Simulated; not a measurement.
# GdB2Rh3: one geometry, two states

Aim: solve GdB2Rh3 (a disordered cell) from each of its saved states, at one geometry and mesh, and see which is lowest and how they differ.

Computed, not measured: unnamed code, DFT, PBE, plane waves, PAW.

**1. The cell**

Cell: a = 4.530 Å, b = 4.359 Å, c = 4.311 Å, α = 82.20°, β = 83.38°, γ = 73.19°. Nearest neighbours (Å): B1: 1 B at 1.74, 3 Rh at 2.08 to 2.31, 1 Gd at 2.41; B2: 1 B at 1.74, 2 Rh at 2.10 to 2.17, 1 Gd at 2.39; Gd3: 2 B at 2.39 to 2.41, 2 Rh at 2.71 to 2.73; Rh4: 2 B at 2.11 to 2.31; Rh5: 2 B at 2.08 to 2.10; Rh6: 1 B at 2.17, 2 Rh at 2.42 to 2.43.

As a file:

```
B Gd Rh
1.0
     4.43156    0.93007    0.14315
     0.36773    4.25609    0.86734
     0.43505   -0.31044    4.27755
B Gd Rh
2 1 3
Direct
  0.65042 0.41675 0.93813
  0.80631 0.74245 0.84995
  0.13137 0.09251 0.71215
  0.54102 0.46542 0.46894
  0.51196 0.02859 0.17781
  0.03016 0.70220 0.27932
```

The states: A, Gd3 up (collinear spin); B, no atom with a moment over 0.3 μB (no spin polarisation). Each run reads its own saved solution as saved_state.

**2. State A: the run**

input.yaml reads:

```yaml
crystal:
  lattice:
    - [4.431563, 0.930073, 0.143146]
    - [0.367728, 4.256089, 0.86734]
    - [0.43505, -0.310437, 4.277552]
  atoms:
    - { symbol: B, position: [0.650419, 0.416755, 0.93813], spin: 0.0 }
    - { symbol: B, position: [0.806311, 0.74245, 0.849953], spin: 0.0 }
    - { symbol: Gd, position: [0.131371, 0.09251, 0.712152], spin: 7.0 }
    - { symbol: Rh, position: [0.541023, 0.465422, 0.468942], spin: -1.0 }
    - { symbol: Rh, position: [0.511963, 0.028593, 0.177811], spin: 1.0 }
    - { symbol: Rh, position: [0.030158, 0.702197, 0.279317], spin: -1.0 }
kpoints:
  mp_grid: { grid: [4, 4, 4], shift: [0.5, 0.5, 0.0] }
magnetization:
  spin_polarized: true
scf:
  occupations: { method: fermi_dirac }
  lower_state_search: "off"
  max_iter: 200
hamiltonian:
  pseudopotentials: { kind: paw }
  xc: pbe
basis:
  ecutwfc: 420
  fft_grid_basis: typed
output:
  forces: true
  stress: true
  eigenvalues: true
  bader: true
  populations: true
  elf: true
  write_potential: true
  volumetric_format: npy
  dos:
    e_range: [-12, 8]
    de: 0.05
    projected: { site_lists: { B: [B], Gd: [Gd], Rh: [Rh] } }
checkpoint:
  read: saved_state
```

What it wrote (excerpt; [...] marks lines left out):

```text
Warning: checkpoint.read: basis.xc_grid differs: saved 1, current 2 (points along each axis for each point of the dense box; where the key is left out runs that use forces, runs that use the stress, dielectric runs by a finite field, finite-displacement phonons, runs of [...]
Warning: RAYON_NUM_THREADS=1 ignored (pool sized by the plan → 1); use --threads N
Gd: projections on atomic orbitals take those of the free atom [Kr 4d10] 4f7 5s2 5p6 5d1 6s2, of charge +0.00 (hamiltonian.pseudopotentials.projection_atoms); the dataset's partial waves leave at most 2.5e-4 of an orbital's norm unspanned inside its sphere
[...]
Pseudopotentials: kind: paw
Pseudopotential: B, paw, valence charge 3, recommended cutoff 420 eV (normal), B.paw
Pseudopotential: Gd, paw, valence charge 18, recommended cutoff 420 eV (normal), Gd.paw
Pseudopotential: Rh, paw, valence charge 17, recommended cutoff 420 eV (normal), Rh.paw
Functional definition: PBE
[...]
Crystal: 6 atoms, lattice volume = 80.479 Å³
Basis set: ecut = 420 eV, 1565 PW (Γ), exchange–correlation on 64×60×60 points (8 copies of the dense FFT grid, shifted against one another)
Bands: 51, of which v1, the nominal top of the filled ones, is band 38 counted from 1 (37 counted from 0)
Symmetry: 1 space group operations
Space group: P1 (ITA 1), of the structure as read, at distance tolerance 4.3e-5 Å
Magnetic group: BNS 1.1 (UNI 1), of the structure as read, at distance tolerance 4.3e-5 Å
k-points: 32 of 64 (time reversal used)
[...]
Per-site moments (μB) at R_I (Å): [(-0.004210953715482186, 0.7181164355809201), (-0.008984497150534076, 0.7181164355809201), (6.775759336826037, 0.9850424644040312), (-0.02306744708746634, 0.868738078237797), (-0.006092287135777794, 0.8567977416441205), (0.005253560253977387, 0.8968266024455176)]
Free energy (F): -28851.685978 eV
[...]
E sigma→0 (E₀):  -28851.610686 eV
Entropy (-TS):   -0.150584 eV (-25.097 meV/atom)
Fermi energy:    18.097329 eV
[...]
--- Forces (eV/Å), atoms counted from 1 ---
  atom   1  B     -1.75480083     1.39473381     1.25227711
  atom   2  B     -0.90342412    -2.47806883    -1.07236552
  atom   3  Gd     1.33039117     0.70244856     0.25949004
  atom   4  Rh     2.52082647     0.83356710     1.70768627
  atom   5  Rh    -1.55913028     0.98119208    -1.96791665
  atom   6  Rh     0.36616278    -1.43384754    -0.17918505
[...]
--- Stress (GPa, compression-positive) ---
       30.812372      -3.823083       2.001048
       -3.823084      18.195637      -0.506140
        2.001048      -0.506139       8.185300
  P = ⅓ Tr σ = 19.0644 GPa (190.644 kbar)
--- Band table (eV; the first three rows and the last of 64) ---
[...]
--- Löwdin populations: 6 sites ---
  site symbol       q [e]    m [muB]
     0      B      3.4457    -0.0063
     1      B      3.4033    -0.0188
     2     Gd     17.8720     7.0117
     3     Rh     16.7066    -0.0271
     4     Rh     16.6698    -0.0016
     5     Rh     16.6924     0.0116
  spilling = 0.002802 (of n_electrons = 75.000000)
--- Bader charges: 6 sites ---
  site symbol  charge [e]  shift [e]    m [muB]
     0      B     -0.2048     0.0045     0.0003
     1      B     -0.1658     0.0029    -0.0064
     2     Gd      1.3729     0.0002     6.9475
     3     Rh     -0.3332     0.0017    -0.0103
     4     Rh     -0.3746     0.0038     0.0105
     5     Rh     -0.2945     0.0017     0.0254
  estimated error of the sums over rays = 9.2e-4 e
```

Wall time 67 s (1 thread of an x86-64 CPU, shared host); peak memory 0.53 GiB.

**3. State A: levels and charges**

Counts of states in windows (eV from the Fermi level; tetrahedra), total and projected:

```tsv
from	to	total	up	down	B p	Gd d	Gd f	Rh d
-8.0	-7.0	0.01	0.01	0.00	0.00	0.00	0.00	0.00
-7.0	-6.0	1.99	0.99	1.00	0.43	0.15	0.01	0.71
-6.0	-5.0	3.61	1.93	1.68	0.85	0.19	0.04	2.18
-5.0	-4.0	5.76	3.04	2.72	0.81	0.31	0.26	3.95
-4.0	-3.0	12.14	9.05	3.10	0.64	0.37	6.25	4.44
-3.0	-2.0	6.08	3.22	2.86	0.53	0.37	0.39	4.38
-2.0	-1.0	5.61	2.84	2.77	0.49	0.34	0.11	4.33
-1.0	0.0	5.63	2.83	2.80	0.62	0.40	0.09	4.14
0.0	1.0	3.91	1.89	2.02	0.73	0.48	0.22	2.02
1.0	2.0	8.03	1.16	6.87	0.50	0.49	5.72	0.90
2.0	3.0	3.08	1.18	1.90	0.56	0.71	0.73	0.65
3.0	4.0	2.39	1.12	1.27	0.55	0.85	0.08	0.45
4.0	5.0	2.79	1.72	1.07	0.57	1.17	0.02	0.38
```

Gathered by element (positive charge: electrons given up):

```tsv
element	atoms	Bader charge (e)	Bader volume (Å³)	Löwdin charge (e)	Bader moment, size (μB)
B	2	-0.20 to -0.17	8.8 to 9.1	-0.44 to -0.40	0.00 to 0.01
Gd	1	+1.37	14.8	+0.13	6.95
Rh	3	-0.37 to -0.29	15.5 to 16.6	+0.29 to +0.33	0.01 to 0.03
```

The Löwdin projection spills 0.3 % of the electrons and depends on the orbitals chosen; where it disagrees with Bader's partition, neither is an observable.

The main site moments: Gd3 up.

**4. State B: the run**

input.yaml reads:

```yaml
crystal:
  lattice:
    - [4.431563, 0.930073, 0.143146]
    - [0.367728, 4.256089, 0.86734]
    - [0.43505, -0.310437, 4.277552]
  atoms:
    - { symbol: B, position: [0.650419, 0.416755, 0.93813] }
    - { symbol: B, position: [0.806311, 0.74245, 0.849953] }
    - { symbol: Gd, position: [0.131371, 0.09251, 0.712152] }
    - { symbol: Rh, position: [0.541023, 0.465422, 0.468942] }
    - { symbol: Rh, position: [0.511963, 0.028593, 0.177811] }
    - { symbol: Rh, position: [0.030158, 0.702197, 0.279317] }
kpoints:
  mp_grid: { grid: [4, 4, 4], shift: [0.5, 0.5, 0.0] }
magnetization:
  spin_polarized: false
scf:
  occupations: { method: fermi_dirac }
  lower_state_search: "off"
  max_iter: 200
hamiltonian:
  pseudopotentials: { kind: paw }
  xc: pbe
basis:
  ecutwfc: 420
  fft_grid_basis: typed
output:
  forces: true
  stress: true
  eigenvalues: true
  bader: true
  populations: true
  elf: true
  write_potential: true
  volumetric_format: npy
  dos:
    e_range: [-12, 8]
    de: 0.05
    projected: { site_lists: { B: [B], Gd: [Gd], Rh: [Rh] } }
checkpoint:
  read: saved_state
```

What it wrote (excerpt; [...] marks lines left out):

```text
Warning: checkpoint.read: basis.xc_grid differs: saved 1, current 2 (points along each axis for each point of the dense box; where the key is left out runs that use forces, runs that use the stress, dielectric runs by a finite field, finite-displacement phonons, runs of [...]
Warning: RAYON_NUM_THREADS=1 ignored (pool sized by the plan → 1); use --threads N
Gd: projections on atomic orbitals take those of the free atom [Kr 4d10] 4f7 5s2 5p6 5d1 6s2, of charge +0.00 (hamiltonian.pseudopotentials.projection_atoms); the dataset's partial waves leave at most 2.5e-4 of an orbital's norm unspanned inside its sphere
[...]
[... 5 set-up lines as earlier in the session ...]
[...]
Crystal: 6 atoms, lattice volume = 80.479 Å³
[...]
  atom   1  B     -1.38352327     1.17728061     1.16602399
  atom   2  B     -0.61745096    -2.02789319    -1.13174932
  atom   3  Gd     1.04911033     0.44908601     0.31856424
  atom   4  Rh     2.40003806     0.72147984     1.57012320
  atom   5  Rh    -1.84902610     0.93472174    -1.78956967
  atom   6  Rh     0.40084440    -1.25471896    -0.13335869
[...]
--- Stress (GPa, compression-positive) ---
       25.313754      -4.064728       2.288482
       -4.064741      14.291293      -1.137967
        2.288488      -1.137963       5.021101
  P = ⅓ Tr σ = 14.8754 GPa (148.754 kbar)
--- Band table (eV; the first three rows and the last of 32) ---
[...]
--- Löwdin populations: 6 sites ---
  site symbol       q [e]
     0      B      3.4263
     1      B      3.3770
     2     Gd     18.0053
     3     Rh     16.6744
     4     Rh     16.6289
     5     Rh     16.6656
  spilling = 0.002965 (of n_electrons = 75.000000)
--- Bader charges: 6 sites ---
  site symbol  charge [e]  shift [e]
     0      B     -0.1840     0.0045
     1      B     -0.1530     0.0029
     2     Gd      1.2440     0.0001
     3     Rh     -0.3096     0.0017
     4     Rh     -0.3374     0.0038
     5     Rh     -0.2600     0.0017
  estimated error of the sums over rays = 9.7e-4 e
```

Wall time 59 s (1 thread of an x86-64 CPU, shared host); peak memory 0.45 GiB.

**5. State B: levels and charges**

Counts of states in windows (eV from the Fermi level; tetrahedra), total and projected:

```tsv
from	to	total	B p	Gd d	Gd f	Rh d
-7.0	-6.0	2.00	0.43	0.14	0.01	0.74
-6.0	-5.0	3.31	0.76	0.16	0.01	2.05
-5.0	-4.0	5.54	0.82	0.28	0.03	3.98
-4.0	-3.0	6.25	0.66	0.34	0.06	4.73
-3.0	-2.0	5.78	0.53	0.33	0.11	4.38
-2.0	-1.0	5.77	0.49	0.31	0.32	4.30
-1.0	0.0	11.15	0.65	0.38	5.90	3.78
0.0	1.0	11.02	0.65	0.40	7.26	2.31
```

The bands computed are complete only to about 2.1 eV above the Fermi level.

Gathered by element (positive charge: electrons given up):

```tsv
element	atoms	Bader charge (e)	Bader volume (Å³)	Löwdin charge (e)
B	2	-0.18 to -0.15	8.8 to 9.1	-0.43 to -0.38
Gd	1	+1.24	14.9	-0.01
Rh	3	-0.34 to -0.26	15.4 to 16.5	+0.33 to +0.37
```

Löwdin charges rest on a small set of atomic orbitals that misses 0.3 % of the electrons, so they need not add up to the cell's charge and can differ from Bader's even in sign.

**6. Comparison**

```tsv
state	free energy (meV/atom)	largest site moment (μB)	size of the net moment (μB/cell)	gap (eV)	pressure (GPa)	largest force (eV/Å)	SCF cycles
A	0.0	6.95	6.97	metal	19.1	3.16	9
B	1129.4	–	–	metal	14.9	2.96	14
```

**Reading.** State A wins by 1129.4 meV per atom over B. At the same volume their pressures differ by 4.2 GPa. Not all runs allow spin: where it is off, the gap in energy is mostly the cost of forbidding moments, not two ends of one search.

Caveats: an open f shell without a U or exact exchange, whose levels then sit too near the Fermi level; the k mesh is coarse if the cell is a metal; open f shell without moments.
